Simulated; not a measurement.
# Manganese, omega (AlB2-type) under PBE: from relaxation to bulk modulus, part 2 of 2

What does PBE give for manganese in the omega (AlB2-type) structure? We relax it, solve it on a dense k-mesh, then scale the cell to 7 volumes from 88 to 112 % of the relaxed one and try a fit of the equation of state. The start is ferromagnetic. The k-meshes are 9×9×13 for the relaxation; 12×12×17 for the dense run; 11×11×14 for the volumes.

DFT, PBE, plane waves (420 eV) with PAW, scalar-relativistic.

### 5 The cell scaled to 92 % of its volume

input.yaml

```yaml
crystal:
  lattice:
    - [3.7951705273, 0.0, 0.0]
    - [-1.8975852636, 3.2867140883, 0.0]
    - [0.0, 0.0, 2.3856777727]
  atoms:
    - { symbol: Mn, position: [1.0, 0.0, 0.0], spin: 3.0 }
    - { symbol: Mn, position: [0.3333333333, 0.6666666667, 0.5], spin: 3.0 }
    - { symbol: Mn, position: [0.6666666667, 0.3333333333, 0.5], spin: 3.0 }
hamiltonian:
  xc: pbe
  pseudopotentials:
    kind: paw
    paw:
      Mn: "pseudopotentials/Mn.paw"
basis:
  ecutwfc: 420
  fft_grid_basis: typed
kpoints:
  mp_grid: { grid: [11, 11, 14], shift: [0, 0, 0] }
magnetization:
  spin_polarized: true
scf:
  occupations: { method: fermi_dirac, width: 0.05 }
  lower_state_search: "off"
output:
  stress: true
```

Run with:

```console
$ dft run input.yaml --threads 1 --pin off --max-ram 3584MiB --backend cpu --events-out ev --progress --plain --runs-dir out
```

What it wrote, cut to the lines that bear on the results:

```text
[...]
Pseudopotentials: kind: paw
Pseudopotential: Mn, paw, valence charge 15, recommended cutoff 420 eV (normal), <dir>
Functional definition: PBE
[...]
Crystal: 3 atoms, lattice volume = 29.758 Å³
Basis set: ecut = 420 eV, 607 PW (Γ)
Bands: 33, of which v1, the nominal top of the filled ones, is band 23 counted from 1 (22 counted from 0)
Symmetry: 24 space group operations
Space group: P6/mmm (ITA 191), of the structure as read, at distance tolerance 3.1e-5 Å
Magnetic group: BNS 191.233 (UNI 1463), of the structure as read, at distance tolerance 3.1e-5 Å
k-points: 128 of 1694
[...]
Starting moments: Σ|m| = 9 μB on 3 of 3 sites
[...]
SCF iter   1: F=—  HF=-11694.056299 eV  |F-HF|=—  |Δ(HF+E_count)|=         —  Δρ=1.83e-1 (↑1.83e-1 ↓1.01e-1)  dr2=2.77e0  dr2_m=5.14e0  M=4.920 μB ∫|m|=4.937 μB  β_m=0.30  ethr=3.10e-3  ⟨swp⟩=4.6  Hψ=27713  notcnv=0  defer=13
[...]
WARN: the starting moments were not kept: the SCF closed with an absolute magnetisation of 3.6e-6 μB, where they sum to 9 μB in size (3 sites). That is at most 0.1 of that sum. Measured as dr2_m measures the in/out step, that magnetisation stands 1.3e-11 eV from none, at or under the [...]
SCF converged after 21 iterations
Magnetization: -0.0000 μB (22.5000 up, 22.5000 down)
Absolute magnetization: 0.0000 μB (∫|ρ↑−ρ↓|, with the PAW one-centre terms)
Spin contamination: 0.0000 ħ² per cell (⟨S²⟩ above its minimum at these occupations)
Per-site moments (μB) at R_I (Å): [(-2.8259473250662816e-6, 0.9840920812387499), (-1.8096076105014632e-7, 0.9038463742874203), (-1.809607610503728e-7, 0.9038463742874203)]
Free energy (F): -11696.036374 eV
[...]
E sigma→0 (E₀):  -11696.024498 eV
Entropy (-TS):   -0.023753 eV (-7.918 meV/atom)
Fermi energy:    22.231213 eV
[...]
--- Stress (GPa, compression-positive) ---
       28.085086      -0.000000       0.000000
       -0.000000      28.085086      -0.000000
        0.000000      -0.000000      26.027098
  P = ⅓ Tr σ = 27.3991 GPa (273.991 kbar)
```

It took 51 s on 1 thread of Intel Xeon Platinum 8259CL at 2.50GHz (Skylake/Cascade Lake), shared host; peak memory 0.55 GiB.

### 6 The cell scaled to 96 % of its volume

input.yaml: that of step 5 with these lines changed.

```diff
@@ -2,5 +2,5 @@
   lattice:
-    - [3.7951705273, 0.0, 0.0]
-    - [-1.8975852636, 3.2867140883, 0.0]
-    - [0.0, 0.0, 2.3856777727]
+    - [3.8493945751, 0.0, 0.0]
+    - [-1.9246972875, 3.3336734912, 0.0]
+    - [0.0, 0.0, 2.4197634889]
   atoms:
```

Run with:

```console
$ dft run input.yaml --threads 1 --pin off --max-ram 3584MiB --backend cpu --events-out ev --progress --plain --runs-dir out
```

What it wrote, cut to the lines that bear on the results:

```text
[...]
[... 3 set-up lines as earlier in the session ...]
[...]
Crystal: 3 atoms, lattice volume = 31.052 Å³
Basis set: ecut = 420 eV, 621 PW (Γ)
Bands: 33, of which v1, the nominal top of the filled ones, is band 23 counted from 1 (22 counted from 0)
[... 2 set-up lines as earlier in the session ...]
Magnetic group: BNS 191.233 (UNI 1463), of the structure as read, at distance tolerance 3.1e-5 Å
k-points: 128 of 1694
[...]
Starting moments: Σ|m| = 9 μB on 3 of 3 sites
[...]
SCF iter   1: F=—  HF=-11694.403575 eV  |F-HF|=—  |Δ(HF+E_count)|=         —  Δρ=1.63e-1 (↑1.63e-1 ↓8.73e-2)  dr2=2.64e0  dr2_m=4.10e0  M=5.296 μB ∫|m|=5.315 μB  β_m=0.30  ethr=3.10e-3  ⟨swp⟩=4.5  Hψ=27504  notcnv=0  defer=9
[...]
WARN: the starting moments were not kept: the SCF closed with an absolute magnetisation of 1.3e-5 μB, where they sum to 9 μB in size (3 sites). That is at most 0.1 of that sum. Measured as dr2_m measures the in/out step, that magnetisation stands 1.1e-10 eV from none, at or under the [...]
SCF converged after 22 iterations
Magnetization: -0.0000 μB (22.5000 up, 22.5000 down)
Absolute magnetization: 0.0000 μB (∫|ρ↑−ρ↓|, with the PAW one-centre terms)
Spin contamination: 0.0000 ħ² per cell (⟨S²⟩ above its minimum at these occupations)
Per-site moments (μB) at R_I (Å): [(-7.929473046139296e-6, 0.9981524391712501), (1.7465137598424763e-6, 0.916760210083658), (1.7465137598490783e-6, 0.916760210083658)]
Free energy (F): -11696.193893 eV
[...]
E sigma→0 (E₀):  -11696.181378 eV
Entropy (-TS):   -0.025031 eV (-8.344 meV/atom)
Fermi energy:    21.157475 eV
[...]
--- Stress (GPa, compression-positive) ---
       12.458168      -0.000000       0.000000
       -0.000000      12.458168       0.000000
        0.000000       0.000000      11.576866
  P = ⅓ Tr σ = 12.1644 GPa (121.644 kbar)
```

Wall time 65 s (1 thread of Intel Xeon Platinum 8259CL at 2.50GHz (Skylake/Cascade Lake), shared host); peak memory 0.54 GiB.

### 7 The cell scaled to 100 % of its volume

input.yaml: that of step 6 with these lines changed.

```diff
@@ -2,5 +2,5 @@
   lattice:
-    - [3.8493945751, 0.0, 0.0]
-    - [-1.9246972875, 3.3336734912, 0.0]
-    - [0.0, 0.0, 2.4197634889]
+    - [3.902132561, 0.0, 0.0]
+    - [-1.9510662805, 3.3793459268, 0.0]
+    - [0.0, 0.0, 2.4529150535]
   atoms:
```

Run with:

```console
$ dft run input.yaml --threads 1 --pin off --max-ram 3584MiB --backend cpu --events-out ev --progress --plain --runs-dir out
```

What it wrote, cut to the lines that bear on the results:

```text
[...]
[... 3 set-up lines as earlier in the session ...]
[...]
Crystal: 3 atoms, lattice volume = 32.346 Å³
Basis set: ecut = 420 eV, 633 PW (Γ)
Bands: 33, of which v1, the nominal top of the filled ones, is band 23 counted from 1 (22 counted from 0)
[... 2 set-up lines as earlier in the session ...]
Magnetic group: BNS 191.233 (UNI 1463), of the structure as read, at distance tolerance 3.2e-5 Å
k-points: 128 of 1694
[...]
Starting moments: Σ|m| = 9 μB on 3 of 3 sites
[...]
SCF iter   1: F=—  HF=-11694.643732 eV  |F-HF|=—  |Δ(HF+E_count)|=         —  Δρ=1.43e-1 (↑1.43e-1 ↓7.41e-2)  dr2=2.49e0  dr2_m=3.15e0  M=5.691 μB ∫|m|=5.711 μB  β_m=0.30  ethr=3.10e-3  ⟨swp⟩=4.5  Hψ=27406  notcnv=0
[...]
WARN: the starting moments were not kept: the SCF closed with an absolute magnetisation of 1.0e-5 μB, where they sum to 9 μB in size (3 sites). That is at most 0.1 of that sum. Measured as dr2_m measures the in/out step, that magnetisation stands 4.7e-11 eV from none, at or under the [...]
SCF converged after 23 iterations
Magnetization: -0.0000 μB (22.5000 up, 22.5000 down)
Absolute magnetization: 0.0000 μB (∫|ρ↑−ρ↓|, with the PAW one-centre terms)
Spin contamination: 0.0000 ħ² per cell (⟨S²⟩ above its minimum at these occupations)
Per-site moments (μB) at R_I (Å): [(2.225968539926072e-6, 1.0118274595687502), (-3.30884609059482e-6, 0.9293201298645591), (-3.308846090544202e-6, 0.9293201298645591)]
Free energy (F): -11696.240768 eV
[...]
E sigma→0 (E₀):  -11696.227474 eV
Entropy (-TS):   -0.026588 eV (-8.863 meV/atom)
Fermi energy:    20.166851 eV
[...]
--- Stress (GPa, compression-positive) ---
       -0.136407      -0.000000       0.000000
        0.000000      -0.136407       0.000000
        0.000000       0.000000      -0.054887
  P = ⅓ Tr σ = -0.1092 GPa (-1.092 kbar)
```

Wall time 64 s (1 thread of Intel Xeon Platinum 8259CL at 2.50GHz (Skylake/Cascade Lake), shared host); peak memory 0.56 GiB.

### 8 The cell scaled to 104 % of its volume

input.yaml: that of step 7 with these lines changed.

```diff
@@ -2,5 +2,5 @@
   lattice:
-    - [3.902132561, 0.0, 0.0]
-    - [-1.9510662805, 3.3793459268, 0.0]
-    - [0.0, 0.0, 2.4529150535]
+    - [3.9534822992, 0.0, 0.0]
+    - [-1.9767411496, 3.4238161045, 0.0]
+    - [0.0, 0.0, 2.4851939532]
   atoms:
```

Run with:

```console
$ dft run input.yaml --threads 1 --pin off --max-ram 3584MiB --backend cpu --events-out ev --progress --plain --runs-dir out
```

What it wrote, cut to the lines that bear on the results:

```text
[...]
[... 3 set-up lines as earlier in the session ...]
[...]
Crystal: 3 atoms, lattice volume = 33.640 Å³
Basis set: ecut = 420 eV, 645 PW (Γ)
Bands: 33, of which v1, the nominal top of the filled ones, is band 23 counted from 1 (22 counted from 0)
[... 2 set-up lines as earlier in the session ...]
Magnetic group: BNS 191.233 (UNI 1463), of the structure as read, at distance tolerance 3.2e-5 Å
k-points: 128 of 1694
[...]
Starting moments: Σ|m| = 9 μB on 3 of 3 sites
[...]
SCF iter   1: F=—  HF=-11694.799853 eV  |F-HF|=—  |Δ(HF+E_count)|=         —  Δρ=1.23e-1 (↑1.23e-1 ↓6.25e-2)  dr2=2.33e0  dr2_m=2.32e0  M=6.093 μB ∫|m|=6.113 μB  β_m=0.30  ethr=3.10e-3  ⟨swp⟩=4.4  Hψ=27384  notcnv=0  defer=1
[...]
SCF iter  27: F=-11696.198590 eV  HF=-11696.198590 eV  |F-HF|=8.55e-9  |Δ(HF+E_count)|=   2.12e-9  Δρ=2.55e-6 (↑2.45e-6 ↓2.55e-6)  dr2=9.01e-9  dr2_m=3.98e-11  M=0.118 μB ∫|m|=0.462 μB  ethr=1.45e-12  ⟨swp⟩=1.5  Hψ=25953  notcnv=0
[...]
SCF converged after 27 iterations
Magnetization: 0.1177 μB (22.5588 up, 22.4412 down)
Absolute magnetization: 0.4616 μB (∫|ρ↑−ρ↓|, with the PAW one-centre terms)
Spin contamination: 0.0295 ħ² per cell (⟨S²⟩ above its minimum at these occupations)
Per-site moments (μB) at R_I (Å): [(0.27621406876097543, 1.025142505695), (-0.07781074993669988, 0.9415494287401551), (-0.07781074993669986, 0.9415494287401551)]
Free energy (F): -11696.198590 eV
[...]
E sigma→0 (E₀):  -11696.184646 eV
Entropy (-TS):   -0.027888 eV (-9.296 meV/atom)
Fermi energy:    19.254456 eV
[...]
--- Stress (GPa, compression-positive) ---
      -10.080453      -0.000000       0.000000
        0.000000     -10.080453       0.000000
        0.000000       0.000000      -9.305344
  P = ⅓ Tr σ = -9.8221 GPa (-98.221 kbar)
```

Wall time 81 s (1 thread of Intel Xeon Platinum 8259CL at 2.50GHz (Skylake/Cascade Lake), shared host); peak memory 0.57 GiB.

### 9 The cell scaled to 108 % of its volume

input.yaml: that of step 8 with these lines changed.

```diff
@@ -2,5 +2,5 @@
   lattice:
-    - [3.9534822992, 0.0, 0.0]
-    - [-1.9767411496, 3.4238161045, 0.0]
-    - [0.0, 0.0, 2.4851939532]
+    - [4.0035316921, 0.0, 0.0]
+    - [-2.001765846, 3.4671601502, 0.0]
+    - [0.0, 0.0, 2.5166554444]
   atoms:
```

Run with:

```console
$ dft run input.yaml --threads 1 --pin off --max-ram 3584MiB --backend cpu --events-out ev --progress --plain --runs-dir out
```

What it wrote, cut to the lines that bear on the results:

```text
[...]
[... 3 set-up lines as earlier in the session ...]
[...]
Crystal: 3 atoms, lattice volume = 34.933 Å³
Basis set: ecut = 420 eV, 693 PW (Γ)
Bands: 33, of which v1, the nominal top of the filled ones, is band 23 counted from 1 (22 counted from 0)
[... 2 set-up lines as earlier in the session ...]
Magnetic group: BNS 191.233 (UNI 1463), of the structure as read, at distance tolerance 3.3e-5 Å
k-points: 128 of 1694
[...]
Starting moments: Σ|m| = 9 μB on 3 of 3 sites
[...]
SCF iter   1: F=—  HF=-11694.889505 eV  |F-HF|=—  |Δ(HF+E_count)|=         —  Δρ=1.05e-1 (↑1.05e-1 ↓5.29e-2)  dr2=2.16e0  dr2_m=1.65e0  M=6.482 μB ∫|m|=6.503 μB  β_m=0.30  ethr=3.10e-3  ⟨swp⟩=4.3  Hψ=27265  notcnv=0
[...]
WARN: the starting moments were not kept: 2 of 3 ended reversed and 1 kept their direction, counting a site from 0.1 of the cell's largest site moment. The largest reversed, site 2 (counted from 0, in the order of the report's site_moments_mub), started with +3.0 μB and closes at -3.5e-1 [...]
SCF converged after 24 iterations
Magnetization: 0.3356 μB (22.6678 up, 22.3322 down)
Absolute magnetization: 1.8794 μB (∫|ρ↑−ρ↓|)
Spin contamination: 0.3573 ħ² per cell (⟨S²⟩ above its minimum at these occupations)
Per-site moments (μB) at R_I (Å): [(1.053867212752634, 1.038120370815), (-0.3539693205324681, 0.9534690413070211), (-0.3539693205324681, 0.9534690413070211)]
Free energy (F): -11696.094039 eV
[...]
E sigma→0 (E₀):  -11696.079672 eV
Entropy (-TS):   -0.028734 eV (-9.578 meV/atom)
Fermi energy:    18.451719 eV
[...]
--- Stress (GPa, compression-positive) ---
      -15.304613       0.000000       0.000000
        0.000000     -15.304613       0.000000
        0.000000       0.000000     -15.853170
  P = ⅓ Tr σ = -15.4875 GPa (-154.875 kbar)
```

It took 64 s on 1 thread of Intel Xeon Platinum 8259CL at 2.50GHz (Skylake/Cascade Lake), shared host; peak memory 0.57 GiB.

### 10 The cell scaled to 112 % of its volume

input.yaml: that of step 9 with these lines changed.

```diff
@@ -2,5 +2,5 @@
   lattice:
-    - [4.0035316921, 0.0, 0.0]
-    - [-2.001765846, 3.4671601502, 0.0]
-    - [0.0, 0.0, 2.5166554444]
+    - [4.0523600616, 0.0, 0.0]
+    - [-2.0261800308, 3.5094467586, 0.0]
+    - [0.0, 0.0, 2.5473493895]
   atoms:
```

Run with:

```console
$ dft run input.yaml --threads 1 --pin off --max-ram 3584MiB --backend cpu --events-out ev --progress --plain --runs-dir out
```

What it wrote, cut to the lines that bear on the results:

```text
[...]
[... 3 set-up lines as earlier in the session ...]
[...]
Crystal: 3 atoms, lattice volume = 36.227 Å³
Basis set: ecut = 420 eV, 705 PW (Γ)
Bands: 33, of which v1, the nominal top of the filled ones, is band 23 counted from 1 (22 counted from 0)
[... 2 set-up lines as earlier in the session ...]
Magnetic group: BNS 191.233 (UNI 1463), of the structure as read, at distance tolerance 3.3e-5 Å
k-points: 128 of 1694
[...]
Starting moments: Σ|m| = 9 μB on 3 of 3 sites
[...]
SCF iter   1: F=—  HF=-11694.925676 eV  |F-HF|=—  |Δ(HF+E_count)|=         —  Δρ=8.80e-2 (↑8.80e-2 ↓4.59e-2)  dr2=2.00e0  dr2_m=1.14e0  M=6.840 μB ∫|m|=6.863 μB  β_m=0.30  ethr=3.10e-3  ⟨swp⟩=4.3  Hψ=27236  notcnv=0  defer=1
[...]
WARN: the starting moments were not kept: 2 of 3 ended reversed and 1 kept their direction, counting a site from 0.1 of the cell's largest site moment. The largest reversed, site 2 (counted from 0, in the order of the report's site_moments_mub), started with +3.0 μB and closes at -6.4e-1 [...]
SCF converged after 23 iterations
Magnetization: 0.5460 μB (22.7730 up, 22.2270 down)
Absolute magnetization: 3.2977 μB (∫|ρ↑−ρ↓|, with the PAW one-centre terms)
Spin contamination: 0.8928 ħ² per cell (⟨S²⟩ above its minimum at these occupations)
Per-site moments (μB) at R_I (Å): [(1.8221289071683715, 1.0507816231687501), (-0.6374638693333144, 0.9650978586187225), (-0.6374638693333147, 0.9650978586187225)]
Free energy (F): -11695.959933 eV
[...]
E sigma→0 (E₀):  -11695.944632 eV
Entropy (-TS):   -0.030602 eV (-10.201 meV/atom)
Fermi energy:    17.737972 eV
[...]
--- Stress (GPa, compression-positive) ---
      -16.503718      -0.000000       0.000000
       -0.000000     -16.503718       0.000000
        0.000000       0.000000     -19.163123
  P = ⅓ Tr σ = -17.3902 GPa (-173.902 kbar)
```

Run time: 59 s. Hardware: 1 thread of Intel Xeon Platinum 8259CL at 2.50GHz (Skylake/Cascade Lake), shared host; peak memory 0.58 GiB.

### 11 Fitting the volumes

All volumes keep the relaxed shape and fractional coordinates.

```csv
V (Å³/atom),E − lowest (meV/atom),P from the stress (GPa),largest moment (μB)
9.488,165.8,46.32,0.00
9.919,67.7,27.40,0.00
10.351,15.4,12.16,0.00
10.782,0.0,-0.11,0.00
11.213,14.3,-9.82,0.28
11.644,49.3,-15.49,1.05
12.076,94.3,-17.39,1.82
```

No single fit is made: the magnetic state changes along the curve.

### 12 What came out

What follows sums up all 2 parts.

| quantity | value |
| --- | --- |
| space group (spins left aside) | P6/mmm (No. 191) |
| conventional cell | a = 3.902 Å, c = 2.453 Å (c/a = 0.629) |
| volume | 10.782 Å³/atom |
| shortest distance | 2.253 Å |
| gap on the mesh | none (levels filled in part) |
| magnetic state | non-magnetic |
| relative to alpha-Mn (A12), ferrimagnetic | +118 meV/atom |

**Reading.** It lies 118 meV/atom above the element's reference form at the same level (alpha-Mn (A12), ferrimagnetic, from a run of its own); part of this is magnetic energy, as this run has no moments. The starting moments do not survive. No gap shows: it is a metal or semimetal at this level. The symmetry was held, so the structure may be unstable against distortions that break it.
